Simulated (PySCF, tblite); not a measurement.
**C₃H₁₀BrNSi₂: geometry, infrared bands and NMR shifts**

Aim: predict the infrared bands and NMR shifts of C₃H₁₀BrNSi₂ (`CN[SiH2]/C=C(\[SiH3])Br`).

Programs: tblite 0.8.0 and PySCF 2.14.0, with density-fitted response routines of our own. Each step states its level of theory. These are calculated values for one molecule in the gas phase, unless marked as measured. Atoms are numbered from 0 throughout.

### 1 The molecule as given

17 atoms, charge 0, multiplicity 1; geometry from: force field or distance geometry start.

Bonds of the start (Å): C0–N1 1.44, N1–Si2 1.76, Si2–C3 1.84, C3–C4 1.33, C4–Si5 1.84, C4–Br6 1.92, C0–H7 1.11, C0–H8 1.13, C0–H9 1.09, N1–H10 1.03, Si2–H11 1.45, Si2–H12 1.48, C3–H13 1.11, Si5–H14 1.49, Si5–H15 1.48, Si5–H16 1.44.

### 2 Relaxing the molecule with GFN2-xTB

The job: settings as JSON, then the geometry in Å.

```
{"job": {"kind": "relax", "xc": "GFN2-xTB", "basis": "xTB"}, "charge": 0, "multiplicity": 1}
C      2.743300     0.485700     0.345600
N      1.620300    -0.393500     0.526200
Si     0.469000    -0.439200    -0.799600
C     -1.029500    -1.313100    -0.171900
C     -2.138400    -0.687400     0.205900
Si    -2.243300     1.149400     0.071600
Br    -3.634900    -1.705300     0.850200
H      2.612900     1.200700    -0.490500
H      2.824300     1.131000     1.267700
H      3.655700    -0.101500     0.296900
H      1.880100    -1.306100     0.930500
H      0.176200     0.852500    -1.391300
H      1.003200    -1.281500    -1.887400
H     -1.049100    -2.414200    -0.060200
H     -1.509700     1.776800     1.210600
H     -3.668700     1.478400     0.289400
H     -1.718400     1.579500    -1.203600
```

The run is started by

```
OMP_NUM_THREADS=1 python probes_run.py task.json out
```

This one command runs all jobs of the session in turn.

**Question.** This job is followed by: GFN2-xTB harmonic vibrations, gas phase; GIAO PBE0/pcSseg-1 NMR shielding, non-relativistic, gas phase. What will the session give for the following? strongest single infrared mode (GFN2-xTB); zero-point energy (GFN2-xTB); 13C shifts against TMS (PBE0/pcSseg-1); 1H shifts against TMS (PBE0/pcSseg-1, means over atoms taken as alike); 15N shifts against NH3 (PBE0/pcSseg-1); 29Si shifts against TMS (PBE0/pcSseg-1); 79Br shifts against HBr (PBE0/pcSseg-1).

The runs gave:

```
                                                              quantity                              value
                             strongest single infrared mode (GFN2-xTB)              2155 cm⁻¹, 402 km/mol
                                          zero-point energy (GFN2-xTB)                      72.4 kcal/mol
                                13C shifts against TMS (PBE0/pcSseg-1)             164.9, 151.8, 31.7 ppm
1H shifts against TMS (PBE0/pcSseg-1, means over atoms taken as alike)  7.43, 4.95, 4.45, 2.79, -0.23 ppm
                                15N shifts against NH3 (PBE0/pcSseg-1)                           16.1 ppm
                               29Si shifts against TMS (PBE0/pcSseg-1)                   -46.8, -71.6 ppm
                               79Br shifts against HBr (PBE0/pcSseg-1)                            872 ppm
```

The optimisation took 171 steps and gained 0.585 eV; among the close pairs (by a distance rule), C4–Si5 changed most, from 1.845 to 1.889 Å. No mode is imaginary among the 45: a minimum at this level. The strongest single mode, at 2155 cm⁻¹, moves mainly H12. GFN2-xTB is a fitted tight-binding method: band positions and strengths are rough. Its intensities can rank the bands wrongly. C4 stands next to heavy halogen, whose spin-orbit shielding this run leaves out, so the computed shift lies too far downfield, most of all for carbon beside Br or I. H13 (hydrogen on an alkene CH) lies farthest downfield among hydrogen, at 7.43 ppm; olefinic region. At PBE0/pcSseg-1: The widest tensor belongs to Br6: span 1703 ppm, with a paramagnetic part of -1372 ppm. Spin-orbit coupling is left out, which matters for shieldings and couplings at and beside the heavy atoms.

Wall times with 17 atoms in the input: PBE0/pcSseg-1 NMR shielding in PySCF, 62 s, on one thread of Intel Xeon at 2.7 GHz. The hosts were shared with other jobs.
